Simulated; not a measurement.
# Ni: one candidate structure, part 2 of 2

Aim: relax Ni from this start, omega type (P6/mmm, No. 191), and see where it ends.

DFT PBEsol, scalar-relativistic, plane waves, PAW. Earlier steps stand in the parts before.

## (4) The relaxation

File input.yaml:

```yaml
crystal:
  lattice:
    - [3.9258260256, 0.0, 0.0]
    - [-1.9629130128, 3.399865069, 0.0]
    - [0.0, 0.0, 2.3791275984]
  atoms:
    - { symbol: Ni, position: [0.0, 0.0, 0.0], spin: 0.74 }
    - { symbol: Ni, position: [0.3333333333, 0.6666666667, 0.5], spin: 0.74 }
    - { symbol: Ni, position: [0.6666666667, 0.3333333333, 0.5], spin: 0.74 }
basis:
  ecutwfc: 420
kpoints:
  mp_grid: { grid: [15, 15, 20] }
hamiltonian:
  xc: pbesol
scf:
  occupations: { method: gaussian, width: 0.1 }
output:
  forces: true
  stress: true
  eigenvalues: true
  populations: true
magnetization:
  spin_polarized: true
relax:
  adjacent_minimum: "off"
  f_tol: 0.01
  max_steps: 80
  cell: { stress_tol: 0.05 }
```

Log, shortened:

```text
Warning: RAYON_NUM_THREADS=1 ignored (pool sized by the plan → 1); use --threads N
[...]
Pseudopotentials: kind: paw
Pseudopotential: Ni, paw, valence charge 18, recommended cutoff 420 eV (normal), Ni.paw
Functional definition: PBEsol
[...]
Crystal: 3 atoms, lattice volume = 31.755 Å³
Basis set: ecut = 420 eV, 619 PW (Γ), exchange–correlation on 54×54×32 points (8 copies of the dense FFT grid, shifted against one another)
Bands: 34, of which v1, the nominal top of the filled ones, is band 27 counted from 1 (26 counted from 0)
Symmetry: 24 space group operations
Space group: P6/mmm (ITA 191), of the structure as read, at distance tolerance 3.2e-5 Å
Magnetic group: BNS 191.233 (UNI 1463), of the structure as read, at distance tolerance 3.2e-5 Å
k-points: 297 of 4500
[...]
Starting moments: Σ|m| = 2.22 μB on 3 of 3 sites
[...]
       -0.000000      -0.000280      -0.000000
        0.000000      -0.000000      -0.001916
  P = ⅓ Tr σ = -0.0008 GPa (-0.008 kbar)
--- Band table (eV; the first three rows and the last of 594) ---
[...]
--- Relaxed structure (3 steps of the walk, 3 accepted, 1 SCFs on fresh bases) ---
  F+E_penalty+E_count = -17414.52674379 eV   max|allowed force component| = 2.910e-17 eV/Å   (the final SCF, on the basis selected at the relaxed cell)
  cell:  # Å, volume = 31.7652 Å³
    - [3.926538048075455, 0.0, 0.0]
    - [-1.9632690240377275, 3.4004816985595077, 0.0]
    - [0.0, 0.0, 2.3790385831734424]
  atoms:
    - { symbol: Ni, position: [-1.703401197033457e-36, 0.0, 0.0] }
    - { symbol: Ni, position: [0.33333333333333326, 0.6666666666666665, 0.49999999999999994] }
    - { symbol: Ni, position: [0.6666666666666666, 0.33333333333333326, 0.49999999999999994] }
--- Löwdin populations: 3 sites ---
  site symbol       q [e]    m [muB]
     0     Ni     17.8149     0.6152
     1     Ni     17.7627     0.6661
     2     Ni     17.7627     0.6661
  spilling = 0.012218 (of n_electrons = 54.000000)
```

It took 2.8 min on 1 thread of an x86-64 CPU, shared host; peak memory 0.78 GiB.

Relaxation path:

```
step  E - E(step 1) (eV/cell)  largest force component (eV/Å)  pressure (GPa)  volume (Å³)
   1                   0.0000                          0.0000            0.07        31.75
   2                   0.0000                          0.0000            0.04        31.76
   3                   0.0000                          0.0000            0.00        31.77
   4                   0.0000                          0.0000            0.00        31.77
```

Step 1 is the start. Step 4 repeats the geometry before it on a plane-wave basis chosen anew for that cell, so its energy need not be comparable with the rows above.

|  | before | after | change |
| --- | --- | --- | --- |
| a (Å) | 3.926 | 3.927 | 0.0 % |
| b (Å) | 3.926 | 3.927 | 0.0 % |
| c (Å) | 2.379 | 2.379 | 0.0 % |
| volume (Å³/atom) | 10.58 | 10.59 | 0.0 % |
| shortest distance (Å) | 2.267 | 2.267 | 0.0 % |
| space group (0.01 Å) | P6/mmm | P6/mmm | same |

Forces and stress were held to the start's 24 operations: a distortion of lower symmetry was not tested.

Site by site:

| atom | moment in the atom's sphere (μB) | Löwdin electrons |
| --- | --- | --- |
| Ni1 | 0.62 | 17.81 |
| Ni2 | 0.67 | 17.76 |
| Ni3 | 0.67 | 17.76 |

The Löwdin counts miss 0.66 of the 54 electrons, which the atomic orbitals do not span, so they are no charges.

## (5) Results

The summary covers parts 1 to 2. Changes of volume or cell count from the first structure of part 1.

```
       quantity                                                                       value
           cell  a = 3.927 Å, b = 3.927 Å, c = 2.379 Å, α = 90.00°, β = 90.00°, γ = 120.00°
    space group                                                            P6/mmm (No. 191)
         volume                                                               10.59 Å³/atom
gap on the mesh                                                                none (metal)
 largest moment                                                                     0.67 μB
```

In words: The space group stayed P6/mmm, and from the first guess the volume went from 12.31 to 10.59 Å³/atom.
